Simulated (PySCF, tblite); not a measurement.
# C₄H₇ClGe: geometry, infrared bands and NMR shifts

Wanted: the infrared bands and NMR shifts of C₄H₇ClGe (`ClC1=C[C@@H]([GeH3])C1`), by calculation.

The runs use tblite 0.8.0 and PySCF 2.14.0, with density-fitted response routines of our own; the level of theory stands in each step. All values are computed, except where a source is named. Atoms count from 0, in the outputs and in this text.

## Step 1: The starting structure

13 atoms, charge 0, multiplicity 1; geometry from: force field or distance geometry start.

Bonds of the start (Å): Cl0–C1 1.77, C1–C2 1.28, C2–C3 1.45, C3–Ge4 1.95, C3–C5 1.49, C5–C1 1.46, C2–H6 1.11, C3–H7 1.10, Ge4–H8 1.55, Ge4–H9 1.53, Ge4–H10 1.54, C5–H11 1.13, C5–H12 1.12.

## Step 2: Optimising the geometry with GFN2-xTB

What the job is given:

```
{"job": {"kind": "relax", "xc": "GFN2-xTB", "basis": "xTB"}, "charge": 0, "multiplicity": 1}
Cl    -2.274800     1.666400     1.845800
C     -1.301100     0.768900     0.674000
C     -0.607100     1.059500    -0.364100
C     -0.175700    -0.300600    -0.633800
Ge     1.762800    -0.381600    -0.395700
C     -0.961700    -0.652800     0.580900
H     -0.421700     2.012000    -0.904400
H     -0.520500    -0.752500    -1.576900
H      2.389800     0.496600    -1.508200
H      2.235300    -1.831700    -0.409000
H      2.083600     0.318700     0.939600
H     -1.819600    -1.321100     0.282400
H     -0.393700    -1.081200     1.451600
```

Launch:

```sh
OMP_NUM_THREADS=1 python probes_run.py task.json out
```

The driver reads the jobs from task.json and runs them one after another.

What it wrote:

```text
step      E/eV     max force
  0    -504.25890    5.351
  1    -504.43010    4.501
  2    -504.59759    0.603
  3    -504.62703    0.519
  4    -504.65845    0.626
  5    -504.67257    0.350
  6    -504.68280    0.258
  7    -504.69049    0.230
  8    -504.69571    0.240
  9    -504.70069    0.243
 10    -504.70497    0.221
 11    -504.70801    0.154
 12    -504.71001    0.131
 13    -504.71145    0.127
 14    -504.71254    0.097
 15    -504.71329    0.066
 16    -504.71384    0.069
 17    -504.71445    0.064
 18    -504.71525    0.104
 19    -504.71613    0.101
 20    -504.71691    0.083
 21    -504.71757    0.058
 22    -504.71821    0.061
 23    -504.71885    0.072
 24    -504.71943    0.063
 25    -504.71999    0.063
 26    -504.72062    0.073
 27    -504.72141    0.098
 28    -504.72229    0.096
 29    -504.72301    0.064
 30    -504.72345    0.064
 31    -504.72373    0.046
 32    -504.72396    0.044
 33    -504.72418    0.037
 34    -504.72440    0.045
 35    -504.72461    0.047
 36    -504.72480    0.032
 37    -504.72495    0.033
 38    -504.72504    0.027
 39    -504.72512    0.024
 40    -504.72521    0.026
 41    -504.72530    0.030
 42    -504.72539    0.027
 43    -504.72545    0.019
 44    -504.72550    0.018
 45    -504.72553    0.016
 46    -504.72557    0.019
 47    -504.72560    0.023
 48    -504.72564    0.019
 49    -504.72567    0.012
 50    -504.72569    0.012
 51    -504.72571    0.010
 52    -504.72572    0.012
 53    -504.72574    0.011
 54    -504.72575    0.009
```

Relaxation path: (not every step is listed)

| step | energy from step 0 (eV) | largest force (eV/Å) |
| --- | --- | --- |
| 0 | 0.0000 | 5.3515 |
| 1 | -0.1712 | 4.5008 |
| 2 | -0.3387 | 0.6034 |
| 3 | -0.3681 | 0.5185 |
| 4 | -0.3996 | 0.6257 |
| 5 | -0.4137 | 0.3499 |
| 6 | -0.4239 | 0.2580 |
| 7 | -0.4316 | 0.2304 |
| 8 | -0.4368 | 0.2396 |
| 12 | -0.4511 | 0.1312 |
| 16 | -0.4549 | 0.0694 |
| 20 | -0.4580 | 0.0834 |
| 24 | -0.4605 | 0.0626 |
| 28 | -0.4634 | 0.0957 |
| 32 | -0.4651 | 0.0437 |
| 36 | -0.4659 | 0.0316 |
| 40 | -0.4663 | 0.0263 |
| 44 | -0.4666 | 0.0181 |
| 48 | -0.4667 | 0.0192 |
| 49 | -0.4668 | 0.0122 |
| 50 | -0.4668 | 0.0123 |
| 51 | -0.4668 | 0.0104 |
| 52 | -0.4668 | 0.0116 |
| 53 | -0.4668 | 0.0110 |
| 54 | -0.4669 | 0.0086 |

Close pairs (by a distance rule), those that changed most:

| bond | before (Å) | after (Å) | change (Å) |
| --- | --- | --- | --- |
| C3–C5 | 1.489 | 1.553 | +0.064 |
| Cl0–C1 | 1.768 | 1.710 | -0.058 |
| Ge4–H8 | 1.550 | 1.494 | -0.056 |
| C2–C3 | 1.452 | 1.506 | +0.053 |
| Ge4–H10 | 1.542 | 1.492 | -0.050 |
| C1–C2 | 1.282 | 1.331 | +0.049 |
| C5–H11 | 1.128 | 1.088 | -0.040 |
| C2–H6 | 1.111 | 1.074 | -0.037 |

The final coordinates are the input of the step that follows.

## Step 3: Infrared spectrum with GFN2-xTB

What the job is given:

```
{"job": {"kind": "ir", "xc": "GFN2-xTB", "basis": "xTB"}, "charge": 0, "multiplicity": 1}
Cl    -2.405733     1.579247     1.794792
C     -1.391465     0.781463     0.672965
C     -0.696185     1.165779    -0.394598
C     -0.145041    -0.215743    -0.627914
Ge     1.811233    -0.392031    -0.411863
C     -0.975015    -0.655122     0.609038
H     -0.560473     2.095982    -0.913875
H     -0.479065    -0.669225    -1.562707
H      2.544393     0.332421    -1.493367
H      2.226133    -1.828864    -0.460139
H      2.230703     0.173806     0.902987
H     -1.774566    -1.364336     0.405728
H     -0.389306    -1.002891     1.461226
```

What it wrote:

```text
mode    cm-1     km/mol
  1      70.8      0.28
  2     104.5      0.11
  3     175.3      0.14
  4     246.7      4.55
  5     302.9      1.11
  6     387.7      1.89
  7     427.0     17.29
  8     509.2     67.92
  9     520.8     22.37
 10     602.9     56.18
 11     760.7    414.21
 12     775.3     65.80
 13     850.9    121.47
 14     853.8    122.58
 15     901.7     31.37
 16     938.3     11.10
 17     974.7      3.41
 18     997.8      1.65
 19    1038.7      1.56
 20    1124.1      7.55
 21    1143.7      1.88
 22    1172.5      3.83
 23    1193.6     54.29
 24    1229.0     16.76
 25    1441.7      4.69
 26    1652.1     45.74
 27    1993.2    146.69
 28    2076.8    429.31
 29    2096.8    429.25
 30    2931.5     39.49
 31    2963.8     22.53
 32    3004.7     17.54
 33    3128.5     19.02
```

The strongest bands and the atoms that carry them (share of the mass-weighted mode):

```
cm⁻¹  km/mol                       atoms
 509    67.9  H8 40 %, H9 24 %, H10 11 %
 761   414.2  H9 31 %, H8 30 %, H10 29 %
 775    65.8            H6 59 %, C2 21 %
 851   121.5  H9 46 %, H10 39 %, H8 13 %
 854   122.6  H8 51 %, H10 26 %, H9 19 %
1993   146.7  H9 47 %, H8 31 %, H10 21 %
2077   429.3            H9 48 %, H8 46 %
2097   429.2           H10 73 %, H8 22 %
```

## Step 4: NMR shieldings: PBE0/pcSseg-1

Settings changed since step 3:

```diff
@@ -1,2 +1,2 @@
-{"job": {"kind": "ir", "xc": "GFN2-xTB", "basis": "xTB"}, "charge": 0, "multiplicity": 1}
+{"job": {"kind": "nmr", "xc": "PBE0", "basis": "pcSseg-1"}, "charge": 0, "multiplicity": 1}
 Cl    -2.405733     1.579247     1.794792
```

Level: GIAO PBE0/pcSseg-1 NMR shielding, non-relativistic, gas phase.

What it wrote:

```text
coarse grid: 51760 points
cycle   1  E = -2692.8551192078  dE =  1.649e-01  |g| = 8.721e-01  |ddm| = 3.534e+00
cycle   2  E = -2692.8316010952  dE =  2.352e-02  |g| = 8.806e-01  |ddm| = 8.920e-01
cycle   3  E = -2692.9083080623  dE = -7.671e-02  |g| = 1.349e-01  |ddm| = 5.941e-01
cycle   4  E = -2692.9113533834  dE = -3.045e-03  |g| = 7.437e-02  |ddm| = 1.804e-01
cycle   5  E = -2692.9126260827  dE = -1.273e-03  |g| = 9.387e-03  |ddm| = 6.878e-02
cycle   6  E = -2692.9126444167  dE = -1.833e-05  |g| = 3.540e-03  |ddm| = 1.273e-02
cycle   7  E = -2692.9126472271  dE = -2.810e-06  |g| = 8.238e-04  |ddm| = 4.074e-03
final grid: 107224 points
cycle   8  E = -2692.9126525857  dE =  1.501e-08  |g| = 9.802e-04  |ddm| = 2.714e-03
cycle   9  E = -2692.9126523833  dE =  2.024e-07  |g| = 1.341e-03  |ddm| = 2.338e-03
cycle  10  E = -2692.9126528052  dE = -4.219e-07  |g| = 1.396e-04  |ddm| = 1.367e-03
cycle  11  E = -2692.9126528091  dE = -3.926e-09  |g| = 2.828e-05  |ddm| = 1.470e-04
cycle  12  E = -2692.9126528092  dE = -1.451e-10  |g| = 8.407e-06  |ddm| = 3.161e-05
converged SCF energy = -2692.9126528092

GIAO shielding tensors (ppm)
atom      isotropic    diamagn.    paramagn.     s11        s22        s33       span
  0 Cl     705.174    1145.958    -440.784    462.240    668.614    984.669    522.430
  1 C       47.240     256.217    -208.977    -48.220     73.181    116.760    164.980
  2 C       43.787     250.499    -206.712    -51.442     53.068    129.734    181.175
  3 C      161.086     248.708     -87.622    146.321    160.643    176.293     29.972
  4 Ge    1551.320    2754.756   -1203.436   1453.343   1518.078   1682.539    229.195
  5 C      142.533     247.481    -104.948    132.013    133.676    161.910     29.897
  6 H       25.627      32.136      -6.508     23.390     25.945     27.547      4.156
  7 H       29.178      30.181      -1.003     23.898     27.930     35.705     11.807
  8 H       28.092      28.772      -0.680     21.484     22.799     39.992     18.508
  9 H       28.020      28.739      -0.719     21.476     22.749     39.834     18.358
 10 H       28.501      28.733      -0.233     21.915     24.226     39.360     17.445
 11 H       28.638      29.059      -0.421     25.309     26.927     33.679      8.370
 12 H       29.091      29.694      -0.603     25.033     29.850     32.389      7.356
```

Wall time 47 s (1 thread of Intel Xeon at 2.50GHz, shared host); peak memory 0.83 GiB.

Shifts follow as δ = σ(reference) − σ, with reference shieldings (ppm) from runs at the same level and on the same kind of geometry: ¹H TMS 31.72, ¹³C TMS 186.9, ⁷³Ge GeMe4 1331, ³⁵Cl HCl 950. The references are single molecules in the gas phase. Atoms listed in one row are averaged.

| atoms | environment | σ (ppm) | δ (ppm) |
| --- | --- | --- | --- |
| C2 | alkene CH | 43.8 | 143.1 |
| C1 | fully substituted alkene carbon | 47.2 | 139.7 |
| C5 | allylic sp3 CH2 | 142.5 | 44.4 |
| C3 | allylic sp3 CH bonded to Ge | 161.1 | 25.8 |
| H6 | hydrogen on an alkene CH | 25.63 | 6.09 |
| H8, H9, H10 | hydrogen on a germanium bonded to C | 28.20 | 3.51 |
| H11 | hydrogen on an allylic sp3 CH2 | 28.64 | 3.08 |
| H12 | hydrogen on an allylic sp3 CH2 | 29.09 | 2.63 |
| H7 | hydrogen on an allylic sp3 CH bonded to Ge | 29.18 | 2.54 |
| Cl0 | chlorine bonded to C | 705 | 245 |
| Ge4 | germanium bonded to C, 3 H | 1551 | -220 |

Charges from the same density, by scheme (e):

| atoms | Mulliken | IAO | Hirshfeld | ESP fit |
| --- | --- | --- | --- | --- |
| Cl0 | -0.10 | -0.01 | -0.04 | -0.08 |
| C1 | -0.13 | -0.04 | 0.00 | 0.05 |
| C2 | 0.02 | -0.17 | -0.06 | -0.27 |
| C3 | -0.52 | -0.33 | -0.10 | 0.01 |
| Ge4 | 0.30 | 0.47 | 0.30 | 0.16 |
| C5 | -0.03 | -0.26 | -0.07 | -0.26 |

Mayer bond orders: Cl0–C1 1.04, C1–C2 1.68, C2–C3 0.98, C3–Ge4 0.85, C3–C5 0.98, C5–C1 1.01.

Ring of atoms C1, C2, C3, C5: NICS(0) -4.1, NICS(1) -2.6, NICS(1)zz -1.5 ppm (means of both faces).

## Step 5: Results

| quantity | value |
| --- | --- |
| strongest single infrared mode (GFN2-xTB) | 2077 cm⁻¹, 429 km/mol |
| zero-point energy (GFN2-xTB) | 55.2 kcal/mol |
| ¹³C shifts against TMS (PBE0/pcSseg-1) | 143.1, 139.7, 44.4, 25.8 ppm |
| ¹H shifts against TMS (PBE0/pcSseg-1, means over atoms taken as alike) | 6.09, 3.51, 3.08, 2.63, 2.54 ppm |
| ³⁵Cl shifts against HCl (PBE0/pcSseg-1) | 245 ppm |
| ⁷³Ge shifts against GeMe4 (PBE0/pcSseg-1) | -220 ppm |

**Reading.** Relaxing lowered the energy by 0.467 eV in 54 steps; the close pair that moved most is C3–C5, from 1.489 to 1.553 Å. No mode is imaginary among the 33: a minimum at this level. The strongest single mode, at 2077 cm⁻¹, moves mainly H9 and H8. GFN2-xTB is a fitted tight-binding method: band positions and strengths are rough. Its intensities can rank the bands wrongly. The most deshielded hydrogen is H6 (hydrogen on an alkene CH), at 6.09 ppm: attached to an sp2 carbon and in the plane of the double bond. At PBE0/pcSseg-1: The widest tensor belongs to Cl0: span 522 ppm, with a paramagnetic part of -441 ppm. Spin-orbit coupling is left out, which matters for shieldings and couplings at and beside the heavy atoms.
